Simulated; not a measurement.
# CaYb2: from a guess to a relaxed structure, part 3 of 3

The task: take a trial cell of CaYb2 to zero force and stress.

DFT PBE, scalar-relativistic, plane waves, PAW.

### 4 Spin check on a coarse mesh

Contents of input.yaml:

```yaml
crystal:
  lattice:
    - [0.0, 4.1826631246, 4.1826631246]
    - [4.1826631246, 0.0, 4.1826631246]
    - [4.1826631246, 4.1826631246, 0.0]
  atoms:
    - { symbol: Ca, position: [0.0, 0.0, 0.0] }
    - { symbol: Yb, position: [0.25, 0.25, 0.25], spin: 1.0 }
    - { symbol: Yb, position: [0.75, 0.75, 0.75], spin: 1.0 }
basis:
  ecutwfc: 420
kpoints:
  mp_grid: { grid: [4, 4, 4] }
hamiltonian:
  xc: pbe
scf:
  occupations: { method: gaussian, width: 0.1 }
  lower_state_search: "off"
output:
  forces: true
  stress: true
  eigenvalues: true
  populations: true
magnetization:
  spin_polarized: true
```

Command:

```
$ dft run input.yaml --threads 1 --pin off --max-ram 2048MiB --backend cpu --events-out ev --progress --plain --runs-dir out
```

What it wrote, cut to the lines that bear on the results:

```text
[...]
SCF converged after 23 iterations
Magnetization: 0.0001 μB (29.0001 up, 28.9999 down)
Absolute magnetization: 0.0001 μB (∫|ρ↑−ρ↓|, with the PAW one-centre terms)
Spin contamination: 0.0000 ħ² per cell (⟨S²⟩ above its minimum at these occupations)
Per-site moments (μB) at R_I (Å): [(2.0683183781717897e-5, 1.494195665067599), (1.5935133095346887e-5, 1.494195665067599), (1.5935133095960155e-5, 1.494195665067599)]
[...]
--- Stress (GPa, compression-positive) ---
        0.291304       0.000000       0.000000
        0.000000       0.291304       0.000000
        0.000000       0.000000       0.291304
  P = ⅓ Tr σ = 0.2913 GPa (2.913 kbar)
--- Band table (eV; the first three rows and the last of 16) ---
[...]
--- Löwdin populations: 3 sites ---
  site symbol       q [e]    m [muB]
     0     Ca      8.8943     0.0000
     1     Yb     24.3154     0.0001
     2     Yb     24.3154     0.0001
  spilling = 0.008188 (of n_electrons = 58.000000)
```

Run time: 4 s. Hardware: 1 thread of AMD EPYC 9R45 (Zen 5), shared host; peak memory 0.48 GiB.

Per atom:

| atom | Löwdin electrons |
| --- | --- |
| Ca1 | 8.89 |
| Yb2 | 24.32 |
| Yb3 | 24.32 |

The Löwdin counts miss 0.47 of the 58 electrons, which the atomic orbitals do not span, so they are no charges.

The same cell is solved with trial moments on Yb. The largest site moment that stays is 0.00 μB and the cell's total 0.00 μB. The workflow keeps spin only above 0.25 μB on a site, so the next run goes without spin.

### 5 Relaxation on the finer mesh

The end of the coarse run is made exact in the group found at a tolerance of 0.06 Å and reduced to its primitive cell.

Contents of input.yaml:

```yaml
crystal:
  lattice:
    - [0.0, 4.1826631246, 4.1826631246]
    - [4.1826631246, 0.0, 4.1826631246]
    - [4.1826631246, 4.1826631246, 0.0]
  atoms:
    - { symbol: Ca, position: [0.0, 0.0, 0.0] }
    - { symbol: Yb, position: [0.25, 0.25, 0.25] }
    - { symbol: Yb, position: [0.75, 0.75, 0.75] }
basis:
  ecutwfc: 420
kpoints:
  mp_grid: { grid: [10, 10, 10] }
hamiltonian:
  xc: pbe
scf:
  occupations: { method: gaussian, width: 0.1 }
output:
  forces: true
  stress: true
  eigenvalues: true
relax:
  adjacent_minimum: "off"
  f_tol: 0.01
  max_steps: 80
  cell: { stress_tol: 0.05 }
```

Command:

```
$ dft run input.yaml --threads 1 --pin off --max-ram 2048MiB --backend cpu --events-out ev --progress --plain --runs-dir out
```

What it wrote:

```text
Warning: RAYON_NUM_THREADS=1 ignored (pool sized by the plan → 1); use --threads N
Engine: dft, x86_64-unknown-linux-gnu
Pseudopotentials: kind: paw
Pseudopotential: Ca, paw, valence charge 10, recommended cutoff 420 eV (normal), Ca.paw
Pseudopotential: Yb, paw, valence charge 24, recommended cutoff 420 eV (normal), Yb.paw
Functional definition: PBE
  parameter kappa = 0.804
  parameter beta = 0.06672455060314922
  exchange = pbe_x(kappa = kappa, mu = beta*pi^2/3)
  correlation = pbe_c(beta = beta)
Crystal: 3 atoms, lattice volume = 146.349 Å³
Basis set: ecut = 420 eV, 2837 PW (Γ), exchange–correlation on 80×80×80 points (8 copies of the dense FFT grid, shifted against one another)
Bands: 35, of which v1, the nominal top of the filled ones, is band 29 counted from 1 (28 counted from 0)
Symmetry: 48 space group operations
Space group: Fm-3m (ITA 225), of the structure as read, at distance tolerance 5.3e-5 Å
k-points: 47 of 1000
Non-local potential: Ca, projectors of the file, l = 0: 3, l = 1: 2, l = 2: 2
Non-local potential: Yb, projectors of the file, l = 0: 3, l = 1: 2, l = 2: 2, l = 3: 3
PAW form: soft (Blöchl's): semilocal exchange-correlation on the pseudo side does not see the compensation charge
PAW one-centre angular grid: Ca, 110 points (default); XC on 64 Gauss nodes
PAW one-centre angular grid: Yb, 590 points (default); XC on 64 Gauss nodes
Initial density: superposition of atomic densities (neutral atoms: chi_scale 0, normalization atom), corrected by the library's trained network
Initial wavefunctions: pseudopotential atomic-orbital guess
Functional: x = pbe(κ = 0.804, μ = 0.2195149727645171), c = pbe(β = 0.06672455060314922)
SCF iter   1: F=—  HF=-29405.416710 eV  |F-HF|=—  |Δ(HF+E_count)|=         —  Δρ=6.15e-3  dr2=5.35e-2  ethr=1.77e-3  ⟨swp⟩=12.4  Hψ=9392  notcnv=0
preconditioner: auto → LDOS  [metal: Δε(μ)=0.016 eV  Ē_g=1.589 eV  σ=0.100 eV  W_gap=0.09  n_scr=26 (ndim 8)  ℏωp=17.9 eV  f_vac=0.042  D(μ)=4.20/eV (n_scr^D=26)  β→1.0]
SCF iter   2: F=—  HF=-29405.722052 eV  |F-HF|=—  |Δ(HF+E_count)|=   3.05e-1  Δρ=8.44e-2  dr2=9.80e0  ethr=9.23e-5  ⟨swp⟩=3.0  Hψ=5116  notcnv=0  defer=53
SCF iter   3: F=—  HF=-29405.392898 eV  |F-HF|=—  |Δ(HF+E_count)|=   3.29e-1  Δρ=5.36e-3  dr2=3.79e-2  ethr=9.23e-5  ⟨swp⟩=3.0  Hψ=4265  notcnv=0  defer=30
SCF iter   4: F=—  HF=-29405.387852 eV  |F-HF|=—  |Δ(HF+E_count)|=   5.05e-3  Δρ=2.23e-3  dr2=7.15e-3  ethr=6.54e-5  ⟨swp⟩=1.6  Hψ=2606  notcnv=0  defer=3
SCF iter   5: F=—  HF=-29405.388123 eV  |F-HF|=—  |Δ(HF+E_count)|=   2.71e-4  Δρ=2.34e-3  dr2=7.90e-3  ethr=1.23e-5  ⟨swp⟩=1.5  Hψ=1899  notcnv=0  defer=9
SCF iter   6: F=—  HF=-29405.387509 eV  |F-HF|=—  |Δ(HF+E_count)|=   6.14e-4  Δρ=1.51e-3  dr2=3.35e-3  ethr=1.23e-5  ⟨swp⟩=1.1  Hψ=1602  notcnv=0  defer=3
SCF iter   7: F=—  HF=-29405.387363 eV  |F-HF|=—  |Δ(HF+E_count)|=   1.46e-4  Δρ=1.16e-3  dr2=1.96e-3  ethr=5.78e-6  ⟨swp⟩=1.2  Hψ=1608  notcnv=0  defer=3
SCF iter   8: F=—  HF=-29405.387173 eV  |F-HF|=—  |Δ(HF+E_count)|=   1.90e-4  Δρ=3.34e-4  dr2=1.80e-4  ethr=3.38e-6  ⟨swp⟩=1.4  Hψ=1776  notcnv=0  defer=3
SCF iter   9: F=—  HF=-29405.387169 eV  |F-HF|=—  |Δ(HF+E_count)|=   3.58e-6  Δρ=1.82e-4  dr2=5.69e-5  ethr=3.10e-7  ⟨swp⟩=2.1  Hψ=2392  notcnv=0  defer=3
SCF iter  10: F=—  HF=-29405.387171 eV  |F-HF|=—  |Δ(HF+E_count)|=   1.07e-6  Δρ=2.83e-4  dr2=1.06e-4  ethr=9.81e-8  ⟨swp⟩=2.1  Hψ=2694  notcnv=0  defer=3
SCF iter  11: F=—  HF=-29405.387161 eV  |F-HF|=—  |Δ(HF+E_count)|=   9.69e-6  Δρ=1.93e-5  dr2=6.72e-7  ethr=9.81e-8  ⟨swp⟩=2.7  Hψ=2685  notcnv=0  defer=3
SCF iter  12: F=—  HF=-29405.387161 eV  |F-HF|=—  |Δ(HF+E_count)|=   2.17e-7  Δρ=9.86e-6  dr2=1.27e-7  ethr=1.16e-9  ⟨swp⟩=2.1  Hψ=2806  notcnv=0  defer=3
SCF iter  13: F=-29405.387161 eV  HF=-29405.387161 eV  |F-HF|=1.41e-8  |Δ(HF+E_count)|=   4.27e-9  Δρ=2.55e-6  dr2=1.06e-8  ethr=1.72e-10  ⟨swp⟩=10.2  Hψ=8990  notcnv=0
SCF 1 converged in 13 iterations: F = -29405.387161 eV  dr2 = 1.06e-8
relax step   1: F+E_penalty+E_count = -29405.38716106 eV  Δ(F+E_penalty+E_count) = +0.000e0 eV  max|allowed force component| = 7.710e-18 eV/Å  Δτ_max = 0.0000 Å  P = +0.179 GPa  Ω = 146.349 Å³  (13 SCF iters, dr2 threshold 1.00e-7 eV, accepted)
Crystal: 3 atoms, lattice volume = 147.208 Å³
Basis set: ecut = 420 eV, 2891 PW (Γ), exchange–correlation on 80×80×80 points (8 copies of the dense FFT grid, shifted against one another)
Initial density: handed on by an earlier stage of this run
Initial wavefunctions: those handed on with the density
iter 1 solved again at ethr=1.73e-7 eV; its pass at ethr=3.10e-3 eV (dr2=1.00e-4 eV) is discarded
SCF iter   1: F=—  HF=-29405.387783 eV  |F-HF|=—  |Δ(HF+E_count)|=         —  Δρ=3.70e-4  dr2=1.84e-4  ethr=1.73e-7  ⟨swp⟩=3.2  Hψ=10075  notcnv=0
eigensolver tolerance schedule calibrated: the retry pair's looser diagonalisation under-reported the residual by θ = 0.46 (0.11/decade); ethr = c·dr2/N_el runs at the constant in force after the calibration composes with the one it found (an armed cap, an earlier calibration), c = 8.7e-2
preconditioner: auto → LDOS  [metal: Δε(μ)=0.015 eV  Ē_g=1.520 eV  σ=0.100 eV  W_gap=0.09  n_scr=26 (ndim 8)  ℏωp=17.8 eV  f_vac=0.044  D(μ)=4.37/eV (n_scr^D=26)  β→1.0]
SCF iter   2: F=—  HF=-29405.388112 eV  |F-HF|=—  |Δ(HF+E_count)|=   3.29e-4  Δρ=1.47e-3  dr2=2.74e-3  ethr=1.73e-7  ⟨swp⟩=3.0  Hψ=3677  notcnv=0  recentre
SCF iter   3: F=—  HF=-29405.387766 eV  |F-HF|=—  |Δ(HF+E_count)|=   3.46e-4  Δρ=1.85e-4  dr2=5.08e-5  ethr=1.73e-7  ⟨swp⟩=3.0  Hψ=3668  notcnv=0
SCF iter   4: F=—  HF=-29405.387761 eV  |F-HF|=—  |Δ(HF+E_count)|=   5.28e-6  Δρ=9.07e-5  dr2=1.41e-5  ethr=7.63e-8  ⟨swp⟩=1.5  Hψ=1783  notcnv=0
SCF iter   5: F=—  HF=-29405.387759 eV  |F-HF|=—  |Δ(HF+E_count)|=   1.46e-6  Δρ=1.78e-5  dr2=8.28e-7  ethr=2.12e-8  ⟨swp⟩=1.6  Hψ=1762  notcnv=0
SCF iter   6: F=—  HF=-29405.387760 eV  |F-HF|=—  |Δ(HF+E_count)|=   9.68e-8  Δρ=2.54e-5  dr2=8.28e-7  ethr=1.24e-9  ⟨swp⟩=2.4  Hψ=3344  notcnv=0
SCF iter   7: F=-29405.387759 eV  HF=-29405.387759 eV  |F-HF|=2.48e-8  |Δ(HF+E_count)|=   1.28e-7  Δρ=3.66e-6  dr2=2.32e-8  ethr=1.20e-10  ⟨swp⟩=6.6  Hψ=10016  notcnv=0
SCF 2 converged in 7 iterations: F = -29405.387759 eV  dr2 = 2.32e-8
relax step   2: F+E_penalty+E_count = -29405.38775937 eV  Δ(F+E_penalty+E_count) = -5.983e-4 eV  max|allowed force component| = 1.773e-17 eV/Å  Δτ_max = 0.0000 Å  P = +0.113 GPa  Ω = 147.208 Å³  energy of the carried Pulay correction = -1.852e-4 eV  (7 SCF iters, dr2 threshold 7.98e-8 eV, accepted)
Crystal: 3 atoms, lattice volume = 148.725 Å³
iter 1 solved again at ethr=4.99e-7 eV; its pass at ethr=3.10e-3 eV (dr2=2.89e-4 eV) is discarded
SCF iter   1: F=—  HF=-29405.388048 eV  |F-HF|=—  |Δ(HF+E_count)|=         —  Δρ=6.18e-4  dr2=5.19e-4  ethr=4.99e-7  ⟨swp⟩=3.2  Hψ=10294  notcnv=0
eigensolver tolerance schedule calibrated: the retry pair's looser diagonalisation under-reported the residual by θ = 0.44 (0.12/decade); ethr = c·dr2/N_el runs at the constant in force after the calibration composes with the one it found (an armed cap, an earlier calibration), c = 7.3e-2
preconditioner: auto → LDOS  [metal: Δε(μ)=0.018 eV  Ē_g=1.517 eV  σ=0.100 eV  W_gap=0.10  n_scr=26 (ndim 8)  ℏωp=17.8 eV  f_vac=0.044  D(μ)=4.37/eV (n_scr^D=26)  β→1.0]
SCF iter   2: F=—  HF=-29405.389047 eV  |F-HF|=—  |Δ(HF+E_count)|=   9.99e-4  Δρ=2.64e-3  dr2=8.95e-3  ethr=4.99e-7  ⟨swp⟩=3.0  Hψ=3691  notcnv=0  recentre
SCF iter   3: F=—  HF=-29405.388007 eV  |F-HF|=—  |Δ(HF+E_count)|=   1.04e-3  Δρ=3.81e-4  dr2=2.08e-4  ethr=4.99e-7  ⟨swp⟩=3.0  Hψ=3684  notcnv=0
SCF iter   4: F=—  HF=-29405.387988 eV  |F-HF|=—  |Δ(HF+E_count)|=   1.87e-5  Δρ=1.37e-4  dr2=3.63e-5  ethr=2.64e-7  ⟨swp⟩=1.7  Hψ=2341  notcnv=0
SCF iter   5: F=—  HF=-29405.387982 eV  |F-HF|=—  |Δ(HF+E_count)|=   5.76e-6  Δρ=2.33e-5  dr2=7.63e-7  ethr=4.59e-8  ⟨swp⟩=2.0  Hψ=2555  notcnv=0
SCF iter   6: F=—  HF=-29405.387982 eV  |F-HF|=—  |Δ(HF+E_count)|=   9.78e-8  Δρ=1.34e-5  dr2=4.83e-7  ethr=9.65e-10  ⟨swp⟩=2.1  Hψ=2878  notcnv=0
SCF iter   7: F=—  HF=-29405.387982 eV  |F-HF|=—  |Δ(HF+E_count)|=   4.23e-9  Δρ=5.23e-6  dr2=4.78e-8  ethr=6.12e-10  ⟨swp⟩=2.1  Hψ=2539  notcnv=0
SCF iter   8: F=-29405.387982 eV  HF=-29405.387982 eV  |F-HF|=2.65e-9  |Δ(HF+E_count)|=   1.04e-8  Δρ=1.39e-6  dr2=2.91e-9  ethr=4.07e-11  ⟨swp⟩=8.0  Hψ=9481  notcnv=0
SCF 3 converged in 8 iterations: F = -29405.387982 eV  dr2 = 2.91e-9
relax step   3: F+E_penalty+E_count = -29405.38798239 eV  Δ(F+E_penalty+E_count) = -2.230e-4 eV  max|allowed force component| = 4.048e-17 eV/Å  Δτ_max = 0.0000 Å  P = +0.002 GPa  Ω = 148.725 Å³  energy of the carried Pulay correction = -5.077e-4 eV  (8 SCF iters, dr2 threshold 3.21e-8 eV, accepted)
Initial wavefunctions: pseudopotential atomic-orbital guess (no wavefunctions were taken with the density)
iter 1 solved again at ethr=4.33e-6 eV; its pass at ethr=3.10e-3 eV (dr2=2.51e-3 eV) is discarded
SCF iter   1: F=—  HF=-29405.388505 eV  |F-HF|=—  |Δ(HF+E_count)|=         —  Δρ=2.00e-5  dr2=1.38e-7  ethr=4.33e-6  ⟨swp⟩=3.0  Hψ=13575  notcnv=0
eigensolver tolerance schedule: the retry pair's looser diagonalisation over-reported the residual by 18166.17 of it (diagonalisation noise at an unbounded share of the residual, at the tolerance the schedule requests for it); recorded, not acted on — ethr = c·dr2/N_el stays at c = 1.0e-1
preconditioner: auto → LDOS  [metal: Δε(μ)=0.017 eV  Ē_g=1.508 eV  σ=0.100 eV  W_gap=0.10  n_scr=26 (ndim 8)  ℏωp=17.8 eV  f_vac=0.044  D(μ)=4.41/eV (n_scr^D=26)  β→1.0]
SCF iter   2: F=—  HF=-29405.388516 eV  |F-HF|=—  |Δ(HF+E_count)|=   1.09e-5  Δρ=1.85e-4  dr2=4.71e-5  ethr=2.38e-10  ⟨swp⟩=4.5  Hψ=5995  notcnv=0
SCF iter   3: F=—  HF=-29405.388510 eV  |F-HF|=—  |Δ(HF+E_count)|=   6.01e-6  Δρ=1.85e-5  dr2=7.45e-7  ethr=2.38e-10  ⟨swp⟩=4.0  Hψ=4419  notcnv=0
SCF iter   4: F=—  HF=-29405.388510 eV  |F-HF|=—  |Δ(HF+E_count)|=   3.40e-8  Δρ=2.44e-5  dr2=8.39e-7  ethr=2.38e-10  ⟨swp⟩=2.0  Hψ=2475  notcnv=0
SCF iter   5: F=—  HF=-29405.388510 eV  |F-HF|=—  |Δ(HF+E_count)|=   1.09e-7  Δρ=6.86e-7  dr2=8.62e-10  ethr=2.38e-10  ⟨swp⟩=2.8  Hψ=3367  notcnv=0
SCF iter   6: F=—  HF=-29405.388510 eV  |F-HF|=—  |Δ(HF+E_count)|=  5.97e-10  Δρ=1.62e-7  dr2=1.18e-10  ethr=1.49e-12  ⟨swp⟩=2.1  Hψ=2946  notcnv=0
SCF iter   7: F=-29405.388510 eV  HF=-29405.388510 eV  |F-HF|=1.09e-11  |Δ(HF+E_count)|=  1.09e-11  Δρ=5.85e-8  dr2=4.98e-12  ethr=1.00e-12  ⟨swp⟩=8.5  Hψ=10853  notcnv=0
SCF 4 converged in 7 iterations: F = -29405.388510 eV  dr2 = 4.98e-12
relax step   4: F+E_penalty+E_count = -29405.38851019 eV  Δ(F+E_penalty+E_count) = -5.278e-4 eV  max|allowed force component| = 4.664e-17 eV/Å  Δτ_max = 0.0000 Å  P = +0.006 GPa  Ω = 148.725 Å³  stress off target by 5.59e-3 GPa  SCF on the basis re-selected at this cell (its energy is not comparable with the rows above)  (7 SCF iters)
basis re-selected at this cell: Δ(F+E_penalty+E_count) = -5.278e-4 eV, ΔP = +0.003 GPa vs the last step (what re-selecting the basis moved, of the pressure what is left beyond the Pulay correction that the steps carried, after the strain that the cell walked since its last selection, with what the two solves' SCF thresholds leave and, on support functions, any second-order correction that the steps lacked; it is no measure of the basis error at this ecutwfc). This SCF's stress stands 5.59e-3 GPa from its target on what of the cell is left free (relax.cell.stress_tol is 5.00e-2 GPa) and its largest allowed force component is 4.66e-17 eV/Å (relax.f_tol is 1.00e-2 eV/Å): within both
SCF converged after 7 iterations
Free energy (F): -29405.388510 eV
Harris-Foulkes:  -29405.388510 eV  (|F-HF|=1.09e-11)
Internal energy: -29405.366465 eV  (E = F + TS)
E sigma→0 (E₀):  -29405.377487 eV
Entropy (-TS):   -0.022046 eV (-7.349 meV/atom)
Fermi energy:    5.923541 eV
--- Per-component energies (eV) ---
  E_band       = -392.841341
  E_kinetic    = 973.012960
  E_local      = -15628.910759  (includes V_loc(G=0)·N_el)
  E_nonlocal   = 1183.763255
  E_hartree    = 6747.591341
  E_xc         = -456.124128
  E_vxc        = -567.607184  (∫ρ·V_xc dr)
  E_paw        = -15576.945993  (= ΣΔE_a)
  E_vpaw       = 151.717962  (= ΣTr[D̂ρ^β])
  E_aug_tail   = -0.000000  (compensation charges beyond the density's cutoff)
  E_ewald      = -6647.753141
  E_smearing   = -0.022046  (= −TS)
  E_closure    = 0.000000  (closes the sum)
  Σ components = -29405.388510   (vs F -29405.388510, Δ=0.00e0)
--- Forces (eV/Å), atoms counted from 1 ---
  atom   1  Ca    -0.00000000     0.00000000     0.00000000
  atom   2  Yb    -0.00000000     0.00000000     0.00000000
  atom   3  Yb    -0.00000000    -0.00000000    -0.00000000
  max |Σ_I F_I| component: 2.31e-17 eV/Å
--- Stress (GPa, compression-positive) ---
        0.005593       0.000000       0.000000
        0.000000       0.005593       0.000000
        0.000000      -0.000000       0.005593
  P = ⅓ Tr σ = 0.0056 GPa (0.056 kbar)
--- Band table (eV; the first three rows and the last of 47) ---
  k-point 0: bands = ["-45.8545", "-45.8520", "-36.0504", "-18.3019", "-18.3019", "-18.3019", "-18.2667", "-18.2667", "-18.2667", "-17.0595", "-17.0595", "-17.0595", "1.8206", "5.6128", "5.6195", "5.6195", "5.6195", "5.6271", "5.6271", "5.6271", "5.6299", "5.6299", "5.6299", "5.6470", "5.6514", "5.6514", "5.6514", "6.3285", "6.3285", "6.5651", "6.5651", "6.5651", "7.0312", "7.0312", "7.0312"]
  k-point 1: bands = ["-45.8544", "-45.8521", "-36.0504", "-18.3016", "-18.3011", "-18.3011", "-18.2676", "-18.2676", "-18.2671", "-17.0596", "-17.0593", "-17.0593", "1.8986", "5.6128", "5.6159", "5.6201", "5.6201", "5.6252", "5.6252", "5.6278", "5.6283", "5.6295", "5.6295", "5.6454", "5.6487", "5.6487", "5.6508", "6.3474", "6.3474", "6.4130", "6.5955", "6.5955", "6.8900", "7.0343", "7.0343"]
  k-point 2: bands = ["-45.8543", "-45.8523", "-36.0505", "-18.3003", "-18.2989", "-18.2989", "-18.2703", "-18.2703", "-18.2686", "-17.0600", "-17.0589", "-17.0589", "2.1291", "5.5917", "5.6093", "5.6204", "5.6204", "5.6220", "5.6220", "5.6247", "5.6282", "5.6282", "5.6296", "5.6418", "5.6425", "5.6425", "5.6492", "5.9256", "6.3966", "6.3966", "6.6702", "6.6702", "6.7052", "7.0590", "7.0590"]
  k-point 46: bands = ["-45.8534", "-45.8531", "-36.0505", "-18.3144", "-18.3088", "-18.2943", "-18.2780", "-18.2584", "-18.2571", "-17.0613", "-17.0589", "-17.0562", "4.1187", "4.4994", "4.6435", "5.4653", "5.5942", "5.6024", "5.6115", "5.6152", "5.6154", "5.6177", "5.6280", "5.6356", "5.6375", "5.6467", "5.6534", "5.6543", "5.6568", "5.6582", "6.9311", "7.0545", "7.1785", "7.5315", "7.5760"]
--- Relaxed structure (3 steps of the walk, 3 accepted, 1 SCFs on fresh bases) ---
  F+E_penalty+E_count = -29405.38851019 eV   max|allowed force component| = 4.664e-17 eV/Å   (the final SCF, on the basis selected at the relaxed cell)
  cell:  # Å, volume = 148.7255 Å³
    - [1.61300370916351e-33, 4.205185184272732, 4.205185184272732]
    - [4.205185184272732, 2.269032858398817e-33, 4.205185184272732]
    - [4.205185184272732, 4.205185184272732, -7.579365898932189e-34]
  atoms:
    - { symbol: Ca, position: [2.6923852181715466e-34, -2.452564682111136e-34, -2.6955828253190185e-34] }
    - { symbol: Yb, position: [0.25, 0.25, 0.25] }
    - { symbol: Yb, position: [0.7499999999999999, 0.7499999999999999, 0.7499999999999999] }
```

Run time: 21 s. Hardware: 1 thread of AMD EPYC 9R45 (Zen 5), shared host; peak memory 0.55 GiB.

Relaxation path:

| step | E - E(step 1) (eV/cell) | largest force component (eV/Å) | pressure (GPa) | volume (Å³) |
| --- | --- | --- | --- | --- |
| 1 | 0.0000 | 0.0000 | 0.18 | 146.35 |
| 2 | -0.0006 | 0.0000 | 0.11 | 147.21 |
| 3 | -0.0008 | 0.0000 | 0.00 | 148.73 |
| 4 | -0.0013 | 0.0000 | 0.01 | 148.73 |

Step 1 is the start. Step 4 repeats the geometry before it on a plane-wave basis chosen anew for that cell, so its energy need not be comparable with the rows above.

Lengths and angles in the start's conventional setting:

|  | before | after | change |
| --- | --- | --- | --- |
| a (Å) | 8.365 | 8.410 | +0.5 % |
| b (Å) | 8.365 | 8.410 | +0.5 % |
| c (Å) | 8.365 | 8.410 | +0.5 % |
| volume (Å³/atom) | 48.78 | 49.58 | +1.6 % |
| shortest distance (Å) | 3.622 | 3.642 | +0.5 % |
| space group (0.01 Å) | Fm-3m | Fm-3m | same |

The run keeps the 48 symmetry operations of the start, so it could not have lowered the symmetry.

### 6 Outcome

What follows sums up all 3 parts. Changes of volume or cell count from the first structure of part 1.

| quantity | value |
| --- | --- |
| symmetry at the end (tolerance 0.05 Å) | space group Fm-3m (No. 225) |
| conventional cell | a = 8.410 Å, b = 8.410 Å, c = 8.410 Å, α = 90.00°, β = 90.00°, γ = 90.00° |
| volume | 49.58 Å³/atom |
| energy over the elements | +0.51 eV/atom |
| gap on the mesh | none (metal) |

The space group Fm-3m (No. 225) is kept, and the volume per atom grows by 156.5 % from the first guess. With a positive formation energy it can't be a ground state. No finished test with a distortion of lower symmetry is shown, so the end may be a saddle point. The runs treat Yb without spin-orbit coupling. Where the f shell of Ce or Yb is open, it has no Hubbard U here, which places its levels poorly. Other magnetic orders were not searched.
